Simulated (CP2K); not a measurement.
**GFN2-xTB run of Si2H6SO (SMILES O[SiH2]S[SiH3])**

What is the energy change on altering one bond length of Si2H6SO at GFN2-xTB? 

The calculation is run with CP2K 2026.2.

4 further runs of the same task are left out: 2 that didn't finish, 2 set aside as unsound or not needed.

**1. Starting point**

The species is Si2H6SO (10 atoms), meant as a singlet with charge 0. As SMILES, `O[SiH2]S[SiH3]`. Geometry: relaxed at PBE0-D4/def2-TZVP. This is one conformer, not always the lowest.

Bond lengths: O1–Si2 1.639 Å, Si2–S3 2.138 Å, S3–Si4 2.136 Å, O1–H5 0.959 Å, Si2–H6 1.488 Å, Si2–H7 1.476 Å, Si4–H8 1.488 Å, Si4–H9 1.484 Å, Si4–H10 1.483 Å. Some angles: O1–Si2–S3 113.1°, Si2–S3–Si4 96.9°, O1–Si2–H6 111.3°, O1–Si2–H7 105.5°, S3–Si2–H6 107.1°, S3–Si2–H7 108.1°, Si2–O1–H5 118.0°, S3–Si4–H8 110.6°, S3–Si4–H9 111.6°, S3–Si4–H10 106.6°.

**2. Energy and gradient at GFN2-xTB**

The input, run.inp:

```
&GLOBAL
   PROJECT_NAME run
   RUN_TYPE ENERGY_FORCE
   PRINT_LEVEL MEDIUM
&END GLOBAL
&FORCE_EVAL
   METHOD Quickstep
   &DFT
      CHARGE 0
      MULTIPLICITY 1
      &QS
         METHOD XTB
         EPS_DEFAULT 1.0E-10
         &XTB
            GFN_TYPE TBLITE
            &TBLITE
               METHOD GFN2
            &END TBLITE
            CHECK_ATOMIC_CHARGES F
         &END XTB
      &END QS
      &POISSON
         PERIODIC NONE
         POISSON_SOLVER ANALYTIC
      &END POISSON
      &SCF
         SCF_GUESS ATOMIC
         EPS_SCF 1.0E-07
         MAX_SCF 150
         ADDED_MOS 4
         &DIAGONALIZATION
            ALGORITHM STANDARD
         &END DIAGONALIZATION
         &MIXING
            METHOD DIRECT_P_MIXING
            ALPHA 0.4
         &END MIXING
         &SMEAR ON
            METHOD FERMI_DIRAC
            ELECTRONIC_TEMPERATURE [K] 300
         &END SMEAR
      &END SCF
      &PRINT
         &MOMENTS
            PERIODIC F
            REFERENCE COM
            MAX_MOMENT 1
         &END MOMENTS
         &MO ON
            ENERGIES T
            OCCUPATION_NUMBERS T
            NDIGITS 6
            &EACH
               QS_SCF 0
            &END EACH
            ADD_LAST NUMERIC
         &END MO
         &HIRSHFELD OFF
         &END HIRSHFELD
      &END PRINT
   &END DFT
   &SUBSYS
      &CELL
         ABC [angstrom] 12.8 14.3 14.3
         PERIODIC NONE
      &END CELL
      &COORD
         UNIT bohr
         O     -1.4885373     3.4532855    -2.4757302
         Si     0.8416840     1.4290109    -2.2102237
         S     -0.4130941    -2.3744409    -1.6856357
         Si    -0.2027676    -2.4048655     2.3460950
         H     -2.7452051     3.4804976    -1.1714412
         H      2.4978400     2.0618802    -0.0281569
         H      2.2247746     1.5603469    -4.6298290
         H     -1.4658606    -0.1339816     3.4192704
         H      2.4543763    -2.4589116     3.2386126
         H     -1.5461739    -4.7097644     3.2027078
      &END COORD
      &TOPOLOGY
         &CENTER_COORDINATES
         &END CENTER_COORDINATES
      &END TOPOLOGY
   &END SUBSYS
   &PRINT
      &FORCES ON
      &END FORCES
   &END PRINT
&END FORCE_EVAL
```

Launch:

```sh
$ OMP_NUM_THREADS=1 cp2k.psmp -i run.inp -o run.out
```

Standard output, cut to the lines that bear on the results:

```text
CP2K| version string:                                       CP2K version 2026.2
[...]
 GLOBAL| Method name                                                        CP2K
[...]
 GLOBAL| Run type                                                   ENERGY_FORCE
[...]
                             - Atoms:                                         10
[...]
                             - Spherical basis functions:                     37
[...]
 Number of electrons:                                                         26
[...]
  *** SCF run converged in    21 steps ***
[...]
  Fermi energy:                                                -0.23882926011490
[...]
 TB_DIPOLE| Moment [Debye]          0.17765471       1.44316279       2.03154058
 TB_DIPOLE| Derivative [a.u.]       0.00000000       0.00000000       0.00000000
[...]
 ENERGY| Total FORCE_EVAL ( QS ) energy [hartree]            -13.930520874823817
 FORCES| Atomic forces [hartree/bohr]
 FORCES|   Atom     x               y               z               |f|
 FORCES|      1  8.13332379E-03 -1.13013731E-02  6.45456008E-03   1.53470954E-02
 FORCES|      2  1.03024683E-02  1.77844405E-02 -8.65896856E-03   2.23025764E-02
 FORCES|      3 -1.71552267E-03 -2.21251167E-03  3.64415322E-03   4.59544107E-03
 FORCES|      4 -2.39216645E-03 -7.36409147E-03  1.58662085E-02   1.76547125E-02
 FORCES|      5 -1.97204539E-05  1.63831844E-03 -4.04941908E-03   4.36832589E-03
 FORCES|      6 -6.50520380E-03 -1.17501825E-03 -7.13331165E-03   9.72535241E-03
 FORCES|      7 -8.09597143E-03 -7.64782198E-04  8.66390025E-03   1.18824582E-02
 FORCES|      8  3.38613071E-03 -6.00074739E-03 -4.33111761E-03   8.13839237E-03
 FORCES|      9 -7.65443843E-03  1.01836411E-03 -5.00248609E-03   9.20067173E-03
 FORCES|     10  4.56110046E-03  8.37740103E-03 -5.45351904E-03   1.09875091E-02
 FORCES| Sum    -2.28983499E-16 -5.89805982E-17  2.16840434E-17
 FORCES| Total atomic force                                       2.37449682E-16
[...]
```

It took 1.1 s on 1 thread of Intel Xeon Platinum 8259CL at 2.50GHz (Skylake/Cascade Lake), shared host; peak memory 0.19 GiB.

**3. The distorted shape, same level**

The input, run.inp:

```
&FORCE_EVAL
 METHOD Quickstep
 &DFT
  CHARGE 0
  MULTIPLICITY 1
  &QS
   METHOD XTB
   EPS_DEFAULT 1.0E-10
   &XTB
    GFN_TYPE TBLITE
    &TBLITE
     METHOD GFN2
    &END TBLITE
    CHECK_ATOMIC_CHARGES F
   &END XTB
  &END QS
  ! no periodic images
  &POISSON
   PERIODIC NONE
   POISSON_SOLVER ANALYTIC
  &END POISSON
  &SCF
   SCF_GUESS ATOMIC
   EPS_SCF 1.0E-07
   MAX_SCF 150
   ADDED_MOS 4
   &DIAGONALIZATION
    ALGORITHM STANDARD
   &END DIAGONALIZATION
   &MIXING
    METHOD DIRECT_P_MIXING
    ALPHA 0.4
   &END MIXING
   &SMEAR ON
    METHOD FERMI_DIRAC
    ELECTRONIC_TEMPERATURE [K] 300
   &END SMEAR
  &END SCF
  &PRINT
   &MOMENTS
    PERIODIC F
    REFERENCE COM
    MAX_MOMENT 1
   &END MOMENTS
   &MO ON
    ENERGIES T
    OCCUPATION_NUMBERS T
    NDIGITS 6
    &EACH
     QS_SCF 0
    &END EACH
    ADD_LAST NUMERIC
   &END MO
   &HIRSHFELD OFF
   &END HIRSHFELD
  &END PRINT
 &END DFT
 ! structure
 &SUBSYS
  ! box in angstrom
  &CELL
   ABC [angstrom] 12.8 14.2 14.3
   PERIODIC NONE
  &END CELL
  &COORD
   UNIT bohr
   O     -1.6228496     3.2228448    -2.3900859
   Si     0.7073717     1.1985701    -2.1245794
   S     -0.5474064    -2.6048816    -1.5999914
   Si    -0.3370799    -2.6353062     2.4317393
   H     -2.8795174     3.2500568    -1.0857969
   H      2.3635277     1.8314394     0.0574874
   H      2.0904623     1.3299061    -4.5441847
   H     -1.6001728    -0.3644223     3.5049147
   H      2.3200640    -2.6893524     3.3242569
   H     -1.5461739    -4.7097644     3.2027078
  &END COORD
  &TOPOLOGY
   &CENTER_COORDINATES
   &END CENTER_COORDINATES
  &END TOPOLOGY
 &END SUBSYS
 &PRINT
  &FORCES ON
  &END FORCES
 &END PRINT
&END FORCE_EVAL
&GLOBAL
 PROJECT_NAME run
 RUN_TYPE ENERGY_FORCE
 PRINT_LEVEL MEDIUM
&END GLOBAL
```

Launch:

```sh
$ OMP_NUM_THREADS=1 cp2k.psmp -i run.inp > run.out 2>&1
```

Standard output, cut to the lines that bear on the results:

```text
CP2K| version string:                                       CP2K version 2026.2
[...]
 GLOBAL| Method name                                                        CP2K
[...]
 GLOBAL| Run type                                                   ENERGY_FORCE
[...]
                             - Atoms:                                         10
[...]
                             - Spherical basis functions:                     37
[...]
 Number of electrons:                                                         26
[...]
  *** SCF run converged in    21 steps ***
[...]
  Fermi energy:                                                -0.23944313316014
[...]
 TB_DIPOLE| Moment [Debye]          0.06247001       1.26304642       2.07328954
 TB_DIPOLE| Derivative [a.u.]       0.00000000       0.00000000       0.00000000
[...]
 ENERGY| Total FORCE_EVAL ( QS ) energy [hartree]            -13.923904915792255
 FORCES| Atomic forces [hartree/bohr]
 FORCES|   Atom     x               y               z               |f|
 FORCES|      1  8.16619270E-03 -1.14211607E-02  6.38119314E-03   1.54223617E-02
 FORCES|      2  1.04093078E-02  1.79331648E-02 -8.48255086E-03   2.24032532E-02
 FORCES|      3 -1.40092296E-03 -1.43851091E-03  3.64327109E-03   4.15996671E-03
 FORCES|      4  3.60695623E-02  5.87626119E-02 -9.29591890E-03   6.95735006E-02
 FORCES|      5  1.43429015E-05  1.59773993E-03 -3.98674463E-03   4.29501005E-03
 FORCES|      6 -6.67230884E-03 -1.37300478E-03 -7.28089817E-03   9.97077357E-03
 FORCES|      7 -8.10656426E-03 -8.11685969E-04  8.57870161E-03   1.18308639E-02
 FORCES|      8  3.82338660E-03 -4.60953614E-03 -4.31238855E-03   7.37989183E-03
 FORCES|      9 -6.60642002E-03  2.12893172E-03 -4.96660310E-03   8.53488618E-03
 FORCES|     10 -3.56965761E-02 -6.07685498E-02  1.97219384E-02   7.31848143E-02
 FORCES| Sum     2.70616862E-16  6.93889390E-17 -6.24500451E-17
 FORCES| Total atomic force                                       2.86266168E-16
[...]
```

Run time: 1.1 s. Hardware: 1 thread of Intel Xeon Platinum 8259CL at 2.50GHz (Skylake/Cascade Lake), shared host; peak memory 0.19 GiB.

**4. Results**

Level: GFN2-xTB.

| quantity | value |
| --- | --- |
| first shape: total energy | -13.93052 Eh |
| first shape: dipole moment (from atomic charges alone) | 2.50 D |
| first shape: HOMO energy | -10.21 eV |
| first shape: LUMO energy | -5.60 eV |
| first shape: HOMO–LUMO gap | 4.61 eV |
| first shape: largest force on an atom | 1.147 eV/Å |
| distorted shape: total energy | -13.92390 Eh |
| distorted shape: dipole moment (from atomic charges alone) | 2.43 D |
| distorted shape: HOMO energy | -10.21 eV |
| distorted shape: LUMO energy | -5.62 eV |
| distorted shape: HOMO–LUMO gap | 4.59 eV |
| distorted shape: largest force on an atom | 3.763 eV/Å |
| energy change with the Si4–H10 bond shortened from 1.483 to 1.335 Å | 0.180 eV |

**Reading.** With the Si4–H10 bond shortened from 1.483 to 1.335 Å the energy rises by 0.18 eV (4.2 kcal/mol). The first shape isn't relaxed at this level, so the change isn't measured from a minimum. The largest force (first shape) is 1.15 eV/Å: the shape isn't a stationary point for this species at this level. The dipole (first shape) comes from point charges on the atoms alone, without atomic dipoles, so it is partial. The dipole (distorted shape) comes from point charges on the atoms alone, without atomic dipoles, so it is partial.
